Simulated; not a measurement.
**Ionisation of Sg⁺: one atom, several choices of relativity**

The task here is to estimate one member of a computed series from the others.

The numbers are computed with a radial shooting solver on a logarithmic mesh, Libxc functionals (Kohn-Sham, PBEsol, spin-unpolarised, spherical densities), except any that are marked as measured or tabulated.

## Starting point

```
element       : seaborgium (Z = 106)
charge        : +1
electrons     : 105
configuration : [Rn] 5f14 6d3 7s2
ion           : Sg²⁺, [Rn] 5f14 6d3 7s1
choices       : non-relativistic; scalar-relativistic; Dirac, 2j+1 shares; Dirac, low j first; scalar-relativistic, finite nucleus; Dirac, 2j+1 shares, finite nucleus; Dirac, c × 2; Dirac, c × 100; Dirac, c × 10
```

The first run:

The run's settings:

```text
Z 106
configuration [Rn] 5f14 6d3 7s2 7p0 6f0
relativity non-relativistic
functional pbe_sol,pbe_sol
spin unpolarised
nucleus point
```

Among the steps run: non-relativistic: Sg⁺.

One table of the session follows, with a row left open; its other results are not shown here.

It belongs to the step «non-relativistic: Sg⁺». Radial moments (bohr):

```
level     <r>  outermost maximum (interpolated)  90 % within  nodes
   5p  0.6220                             0.591        0.880      3
   5d  0.6666                             0.616        0.962      2
   6s       ?                                 ?            ?      ?
   5f  0.8152                             0.681         1.25      1
   6p   1.465                              1.31         2.10      4
   6d   2.023                              1.64         3.06      3
   7s   3.389                              3.01         4.86      6
   7p   4.082                              3.58         5.92      5
```

Q: Estimate the row for 6s from the others.

**Answer.** <r>: 1.327; outermost maximum (interpolated): 1.21; 90 % within: 1.88; nodes: 5. In the column «<r>» it lies between 5f (0.8152) and 6p (1.465).

Limits of these values: Spin polarisation and multiplet splitting of open shells are left out at every level.

Timing: 18 timed runs behind this took 0.12 to 0.21 s of wall time each (median 0.18 s), on one thread (processor not recorded).
